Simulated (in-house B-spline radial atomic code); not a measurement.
# Pa¹¹⁺: excited configurations

How much energy does it take to promote electrons of Pa¹¹⁺ to other shells? Each configuration is solved by itself and compared with the reference.

Program: in-house B-spline radial atomic code version 1. Level of theory: Dirac-Hartree-Fock, average of configuration, Fermi nucleus, basis-set limit. These are calculated values, not measurements, unless marked.

## (1) What is computed

* element: protactinium (Z = 91)
* charge: +11
* electrons: 80
* configuration: [Xe] 4f14 5d10 6s2
* Hamiltonian: Dirac-Coulomb
* nucleus: Fermi, rms radius 5.700 fm

Outer shells as boxes (Hund's rule):

[Xe] 4f14 5d10 6s2
```
[Xe] core
4f [↑↓][↑↓][↑↓][↑↓][↑↓][↑↓][↑↓]
5d [↑↓][↑↓][↑↓][↑↓][↑↓]
6s [↑↓]
```

The run's settings:

```ini
Z = 91
electrons = 80.0
configuration = [Xe] 4f14 5d10 6s2
hamiltonian = dirac
method = hf
spin_polarised = False
nucleus = fermi
rms_radius = 5.699522479557397
mass_number = 231
atomic_mass = 231.0358825
speed_of_light = 137.035999084
```

This reference run was done before. Its total energy is -27246.249052 hartree, and its levels are (the highest eight at most):

| orbital | occupation | energy (eV) | <r> (bohr) |
| --- | --- | --- | --- |
| 4f5/2 | 6 | -546.33 | 0.3583 |
| 4f7/2 | 8 | -535.86 | 0.3636 |
| 5s1/2 | 2 | -480.83 | 0.6836 |
| 5p1/2 | 2 | -415.07 | 0.7122 |
| 5p3/2 | 4 | -362.90 | 0.7832 |
| 5d3/2 | 4 | -262.36 | 0.8643 |
| 5d5/2 | 6 | -254.32 | 0.8893 |
| 6s1/2 | 2 | -187.14 | 1.366 |

## (2) Configuration [Xe] 4f14 5d9 6s2 9s1

The settings differ from step 1 so:

```diff
@@ -2,3 +2,3 @@
 electrons = 80.0
-configuration = [Xe] 4f14 5d10 6s2
+configuration = [Xe] 4f14 5d9 6s2 9s1
 hamiltonian = dirac
```

The program writes no log. Results of the run, from its result record (rounded, main fields):

```text
{
  "status": "converged",
  "iterations": 9,
  "energy [hartree]": {"total": -27238.6468831, "kinetic": 33111.5069448, "nuclear": -69552.524061, "coulomb": 9652.33239565, "exact_exchange": -449.962162489},
  "breit [hartree]": {"gaunt": 40.3541, "retardation": -4.257479, "frequency_dependence": -0.950107},
  "qed [hartree]": {"self_energy": 32.32412, "uehling": -7.929806, "wichmann_kroll": 0.4167942},
  "recoil [hartree]": 0.03705016,
  "total_with_corrections [hartree]": -27178.6522062,
  "orbitals [hartree, bohr; first row names the columns]": [
    ["name", "occ", "eps", "<r>"],
    ["1s1/2", 2.0, -4174.5421, 0.013879],
    ["2s1/2", 2.0, -788.73342, 0.057476],
    ["2p1/2", 2.0, -759.49873, 0.046672],
    ["2p3/2", 4.0, -626.10852, 0.056723],
    ["3s1/2", 2.0, -206.38028, 0.14944],
    ["3p1/2", 2.0, -193.13248, 0.14064],
    ["3p3/2", 4.0, -162.16124, 0.15866],
    ["3d3/2", 4.0, -141.22758, 0.13713],
    ["3d5/2", 6.0, -134.95672, 0.14248],
    ["4s1/2", 2.0, -58.758916, 0.3253],
    ["4p1/2", 2.0, -52.763105, 0.32415],
    ["4p3/2", 4.0, -44.622523, 0.3588],
    ["4d3/2", 4.0, -35.02645, 0.35661],
    ["4d5/2", 6.0, -33.512716, 0.36729],
    ["5s1/2", 2.0, -18.376954, 0.68059],
    ["5p1/2", 2.0, -15.934812, 0.7084],
    ["5p3/2", 4.0, -13.990675, 0.77796],
    ["4f5/2", 6.0, -20.870097, 0.35784],
    ["4f7/2", 8.0, -20.484524, 0.36311],
    ["5d3/2", 3.6, -10.299173, 0.85415],
    ["5d5/2", 5.4, -9.9966505, 0.87799],
    ["6s1/2", 2.0, -7.3522135, 1.3387],
    ["9s1/2", 1.0, -1.8103448, 5.0097]
  ],
  "sum_r [bohr^k]": {"-1": 764.4452, "1": 35.89038, "2": 49.50476},
  "energy_minus_base [hartree]": 7.60216918,
  "energy_minus_base_with_corrections [hartree]": 7.60177045
}
```

Run time: 2.2 s. Hardware: 1 thread, shared host.

energy_minus_base is the energy less that of the reference run.

Radial density 4πr²n(r) and radial functions P(r) = rR(r):

| r (bohr) | 4πr²n | 5d5/2 | 9s1/2 |
| --- | --- | --- | --- |
| 0.00191 | 48.40 | 0.0001 | 0.0358 |
| 0.00308 | 80.05 | 0.0004 | 0.0443 |
| 0.00499 | 116.7 | 0.0014 | 0.0493 |
| 0.00806 | 139.4 | 0.0051 | 0.0433 |
| 0.0130 | 131.9 | 0.0177 | 0.0172 |
| 0.0211 | 125.3 | 0.0575 | -0.0321 |
| 0.0341 | 164.8 | 0.1598 | -0.0731 |
| 0.0551 | 162.3 | 0.3485 | -0.0354 |
| 0.0890 | 148.7 | 0.4875 | 0.0817 |
| 0.144 | 154.8 | 0.1651 | 0.0554 |
| 0.233 | 106.5 | -0.5812 | -0.1380 |
| 0.376 | 98.03 | -0.3914 | 0.0375 |
| 0.608 | 38.25 | 0.9178 | 0.1596 |
| 0.982 | 19.27 | 1.1246 | -0.2633 |
| 1.59 | 2.650 | 0.3152 | 0.2121 |
| 2.57 | 0.05979 | 0.0154 | -0.1306 |
| 4.15 | 0.009902 | 0.0001 | 0.0994 |
| 6.71 | 0.1611 | 0.0000 | 0.4013 |
| 10.8 | 5.441e-05 | 0.0000 | 0.0074 |
| 17.5 | 2.357e-10 | 0.0000 | 0.0000 |

On the record's full grid the radial density has clear maxima near r = 0.0081, 0.043, 0.11, 0.30, 3.3, 5.3 bohr.

X-ray form factor of the spherical density:

| sinθ/λ (1/Å) | f (electrons) |
| --- | --- |
| 0 | 80.000 |
| 0.1 | 77.481 |
| 0.2 | 73.284 |
| 0.3 | 67.375 |
| 0.4 | 61.101 |
| 0.6 | 49.786 |
| 0.8 | 41.291 |
| 1 | 34.951 |
| 1.4 | 25.695 |
| 1.8 | 19.499 |
| 2.5 | 14.180 |
| 4 | 8.628 |
| 6 | 5.055 |

## (3) Configuration [Kr] 4d10 4f14 5s2 5p5 5d10 6s2 8f1

The settings differ from step 2 so:

```diff
@@ -2,3 +2,3 @@
 electrons = 80.0
-configuration = [Xe] 4f14 5d9 6s2 9s1
+configuration = [Kr] 4d10 4f14 5s2 5p5 5d10 6s2 8f1
 hamiltonian = dirac
```

Main fields:

```text
{
  "status": "converged",
  "iterations": 9,
  "energy [hartree]": {"total": -27233.9257765, "kinetic": 33104.1312883, "nuclear": -69532.6235202, "coulomb": 9643.84216392, "exact_exchange": -449.275708485},
  "breit [hartree]": {"gaunt": 40.33223, "retardation": -4.254365, "frequency_dependence": -0.9487775},
  "qed [hartree]": {"self_energy": 32.31959, "uehling": -7.929243, "wichmann_kroll": 0.416759},
  "recoil [hartree]": 0.03706289,
  "total_with_corrections [hartree]": -27173.9525164,
  "orbitals [hartree, bohr; first row names the columns]": [
    ["name", "occ", "eps", "<r>"],
    ["1s1/2", 2.0, -4174.7341, 0.013878],
    ["2s1/2", 2.0, -788.86743, 0.057475],
    ["2p1/2", 2.0, -759.63934, 0.046672],
    ["2p3/2", 4.0, -626.2418, 0.056722],
    ["3s1/2", 2.0, -206.49668, 0.14944],
    ["3p1/2", 2.0, -193.24684, 0.14064],
    ["3p3/2", 4.0, -162.27601, 0.15867],
    ["3d3/2", 4.0, -141.34885, 0.13713],
    ["3d5/2", 6.0, -135.07781, 0.14247],
    ["4s1/2", 2.0, -58.865901, 0.3253],
    ["4p1/2", 2.0, -52.868061, 0.32439],
    ["4p3/2", 4.0, -44.725638, 0.35916],
    ["4d3/2", 4.0, -35.143052, 0.35605],
    ["4d5/2", 6.0, -33.629241, 0.3667],
    ["4f5/2", 6.0, -20.983864, 0.35761],
    ["4f7/2", 8.0, -20.598566, 0.36289],
    ["5s1/2", 2.0, -18.372978, 0.67983],
    ["5p1/2", 1.6667, -16.021207, 0.70739],
    ["5p3/2", 3.3333, -14.079818, 0.77636],
    ["5d3/2", 4.0, -10.318352, 0.85351],
    ["5d5/2", 6.0, -10.011743, 0.87722],
    ["6s1/2", 2.0, -7.3709501, 1.337],
    ["8f5/2", 0.42857, -1.5837545, 5.2221],
    ["8f7/2", 0.57143, -1.5783972, 5.2415]
  ],
  "sum_r [bohr^k]": {"-1": 764.2265, "1": 36.20138, "2": 52.599},
  "energy_minus_base [hartree]": 12.3232758,
  "energy_minus_base_with_corrections [hartree]": 12.3014602
}
```

Run time: 2.3 s. Hardware: 1 thread, shared host.

## (4) Configuration [Kr] 4d10 4f14 5s2 5p5 5d10 6s2 7d1

The settings differ from step 3 so:

```diff
@@ -2,3 +2,3 @@
 electrons = 80.0
-configuration = [Kr] 4d10 4f14 5s2 5p5 5d10 6s2 8f1
+configuration = [Kr] 4d10 4f14 5s2 5p5 5d10 6s2 7d1
 hamiltonian = dirac
```

Main fields:

```text
{
  "status": "converged",
  "iterations": 9,
  "energy [hartree]": {"total": -27235.1818452, "kinetic": 33105.3944928, "nuclear": -69546.9512705, "coulomb": 9655.68351516, "exact_exchange": -449.308582635},
  "breit [hartree]": {"gaunt": 40.33324, "retardation": -4.25454, "frequency_dependence": -0.9487771},
  "qed [hartree]": {"self_energy": 32.31949, "uehling": -7.929211, "wichmann_kroll": 0.4167574},
  "recoil [hartree]": 0.03706497,
  "total_with_corrections [hartree]": -27175.2078227,
  "orbitals [hartree, bohr; first row names the columns]": [
    ["name", "occ", "eps", "<r>"],
    ["1s1/2", 2.0, -4174.5761, 0.013878],
    ["2s1/2", 2.0, -788.71076, 0.057475],
    ["2p1/2", 2.0, -759.48223, 0.046672],
    ["2p3/2", 4.0, -626.08521, 0.056722],
    ["3s1/2", 2.0, -206.34437, 0.14944],
    ["3p1/2", 2.0, -193.09423, 0.14065],
    ["3p3/2", 4.0, -162.12388, 0.15867],
    ["3d3/2", 4.0, -141.1961, 0.13713],
    ["3d5/2", 6.0, -134.92525, 0.14248],
    ["4s1/2", 2.0, -58.71581, 0.3253],
    ["4p1/2", 2.0, -52.718076, 0.32439],
    ["4p3/2", 4.0, -44.575865, 0.35917],
    ["4d3/2", 4.0, -34.99359, 0.35606],
    ["4d5/2", 6.0, -33.479882, 0.36671],
    ["4f5/2", 6.0, -20.83393, 0.35764],
    ["4f7/2", 8.0, -20.448672, 0.36292],
    ["5s1/2", 2.0, -18.227683, 0.67991],
    ["5p1/2", 1.6667, -15.876416, 0.70748],
    ["5p3/2", 3.3333, -13.935723, 0.77652],
    ["5d3/2", 4.0, -10.175558, 0.85386],
    ["5d5/2", 6.0, -9.8693091, 0.87762],
    ["6s1/2", 2.0, -7.2389603, 1.3385],
    ["7d3/2", 0.4, -2.8589908, 2.9728],
    ["7d5/2", 0.6, -2.8224298, 3.0133]
  ],
  "sum_r [bohr^k]": {"-1": 764.3839, "1": 33.97359, "2": 31.83672},
  "energy_minus_base [hartree]": 11.0672071,
  "energy_minus_base_with_corrections [hartree]": 11.046154
}
```

Wall time 2.3 s (1 thread, shared host).

## (5) [Xe] 4f14 5d9 6s2 7f1

The settings differ from step 4 so:

```diff
@@ -2,3 +2,3 @@
 electrons = 80.0
-configuration = [Kr] 4d10 4f14 5s2 5p5 5d10 6s2 7d1
+configuration = [Xe] 4f14 5d9 6s2 7f1
 hamiltonian = dirac
```

Main fields:

```text
{
  "status": "converged",
  "iterations": 9,
  "energy [hartree]": {"total": -27239.0208709, "kinetic": 33111.5900044, "nuclear": -69560.1965135, "coulomb": 9659.56503351, "exact_exchange": -449.979395309},
  "breit [hartree]": {"gaunt": 40.35298, "retardation": -4.257355, "frequency_dependence": -0.9501153},
  "qed [hartree]": {"self_energy": 32.32296, "uehling": -7.929526, "wichmann_kroll": 0.4167803},
  "recoil [hartree]": 0.03705047,
  "total_with_corrections [hartree]": -27179.0281041,
  "orbitals [hartree, bohr; first row names the columns]": [
    ["name", "occ", "eps", "<r>"],
    ["1s1/2", 2.0, -4174.4532, 0.013879],
    ["2s1/2", 2.0, -788.64042, 0.057476],
    ["2p1/2", 2.0, -759.40687, 0.046672],
    ["2p3/2", 4.0, -626.01595, 0.056722],
    ["3s1/2", 2.0, -206.28447, 0.14944],
    ["3p1/2", 2.0, -193.03734, 0.14064],
    ["3p3/2", 4.0, -162.06609, 0.15866],
    ["3d3/2", 4.0, -141.13276, 0.13713],
    ["3d5/2", 6.0, -134.86185, 0.14248],
    ["4s1/2", 2.0, -58.664885, 0.32531],
    ["4p1/2", 2.0, -52.669806, 0.32416],
    ["4p3/2", 4.0, -44.529688, 0.35881],
    ["4d3/2", 4.0, -34.933821, 0.35663],
    ["4d5/2", 6.0, -33.420204, 0.36731],
    ["5s1/2", 2.0, -18.287296, 0.68078],
    ["5p1/2", 2.0, -15.8469, 0.70855],
    ["5p3/2", 4.0, -13.903906, 0.77815],
    ["4f5/2", 6.0, -20.777759, 0.35786],
    ["4f7/2", 8.0, -20.392256, 0.36314],
    ["5d3/2", 3.6, -10.214335, 0.85448],
    ["5d5/2", 5.4, -9.9121251, 0.87837],
    ["6s1/2", 2.0, -7.2727371, 1.3407],
    ["7f5/2", 0.42857, -2.1895803, 3.6547],
    ["7f7/2", 0.57143, -2.1808669, 3.6714]
  ],
  "sum_r [bohr^k]": {"-1": 764.5295, "1": 34.55421, "2": 36.78642},
  "energy_minus_base [hartree]": 7.22818138,
  "energy_minus_base_with_corrections [hartree]": 7.22587253
}
```

Run time: 2.4 s. Hardware: 1 thread, shared host.

## (6) [Xe] 4f13 5d10 6s2 9s1

The settings differ from step 5 so:

```diff
@@ -2,3 +2,3 @@
 electrons = 80.0
-configuration = [Xe] 4f14 5d9 6s2 7f1
+configuration = [Xe] 4f13 5d10 6s2 9s1
 hamiltonian = dirac
```

Main fields:

```text
{
  "status": "converged",
  "iterations": 9,
  "energy [hartree]": {"total": -27228.5772786, "kinetic": 33103.8404536, "nuclear": -69485.7838933, "coulomb": 9601.2775801, "exact_exchange": -447.911419007},
  "breit [hartree]": {"gaunt": 40.36836, "retardation": -4.260583, "frequency_dependence": -0.9507221},
  "qed [hartree]": {"self_energy": 32.32913, "uehling": -7.93058, "wichmann_kroll": 0.4168349},
  "recoil [hartree]": 0.03706969,
  "total_with_corrections [hartree]": -27168.5677754,
  "orbitals [hartree, bohr; first row names the columns]": [
    ["name", "occ", "eps", "<r>"],
    ["1s1/2", 2.0, -4175.2943, 0.013879],
    ["2s1/2", 2.0, -789.56135, 0.057479],
    ["2p1/2", 2.0, -760.30802, 0.046675],
    ["2p3/2", 4.0, -626.93679, 0.056727],
    ["3s1/2", 2.0, -207.30788, 0.14944],
    ["3p1/2", 2.0, -194.05234, 0.14063],
    ["3p3/2", 4.0, -163.08115, 0.15864],
    ["3d3/2", 4.0, -142.13662, 0.13711],
    ["3d5/2", 6.0, -135.86857, 0.14245],
    ["4s1/2", 2.0, -59.487662, 0.32448],
    ["4p1/2", 2.0, -53.484904, 0.32321],
    ["4p3/2", 4.0, -45.282587, 0.35751],
    ["4d3/2", 4.0, -35.673319, 0.35447],
    ["4d5/2", 6.0, -34.143236, 0.36495],
    ["5s1/2", 2.0, -18.671082, 0.67557],
    ["5p1/2", 2.0, -16.221631, 0.7024],
    ["5p3/2", 4.0, -14.232063, 0.77091],
    ["4f5/2", 5.5714, -21.577513, 0.35427],
    ["4f7/2", 7.4286, -21.185497, 0.35938],
    ["5d3/2", 4.0, -10.464509, 0.84435],
    ["5d5/2", 6.0, -10.150531, 0.86804],
    ["6s1/2", 2.0, -7.4093421, 1.3294],
    ["9s1/2", 1.0, -1.8163964, 4.9934]
  ],
  "sum_r [bohr^k]": {"-1": 763.7118, "1": 36.13467, "2": 49.61833},
  "energy_minus_base [hartree]": 17.6717736,
  "energy_minus_base_with_corrections [hartree]": 17.6862013
}
```

It took 2.2 s on 1 thread, shared host.

## (7) The excitation energies

| net move | configuration | energy above the reference (eV) | with Breit, QED, recoil (eV) | largest <r> (bohr) |
| --- | --- | --- | --- | --- |
| 5d → 7f | [Xe] 4f14 5d9 6s2 7f1 | 196.69 | 196.63 | 3.67 |
| 5d → 9s | [Xe] 4f14 5d9 6s2 9s1 | 206.87 | 206.85 | 5.01 |
| 5p → 7d | [Kr] 4d10 4f14 5s2 5p5 5d10 6s2 7d1 | 301.15 | 300.58 | 3.01 |
| 5p → 8f | [Kr] 4d10 4f14 5s2 5p5 5d10 6s2 8f1 | 335.33 | 334.74 | 5.24 |
| 4f → 9s | [Xe] 4f13 5d10 6s2 9s1 | 480.87 | 481.27 | 4.99 |

Quantum defects of the promoted electron, δ = n − ζ/√(−2ε) with ζ = 12 and ε its orbital energy in hartree:

| promotion | δ |
| --- | --- |
| 5d → 7f | 1.259 |
| 5d → 9s | 2.694 |
| 5p → 7d | 1.962 |
| 5p → 8f | 1.251 |
| 4f → 9s | 2.704 |

The energies run from 196.69 eV (5d → 7f) to 480.87 eV (4f → 9s). Koopmans' estimate of the ionisation threshold is 187.14 eV; 5 configurations exceed it by over 2 % and could autoionise. These are averages over configurations, without correlation, not spectroscopic levels.
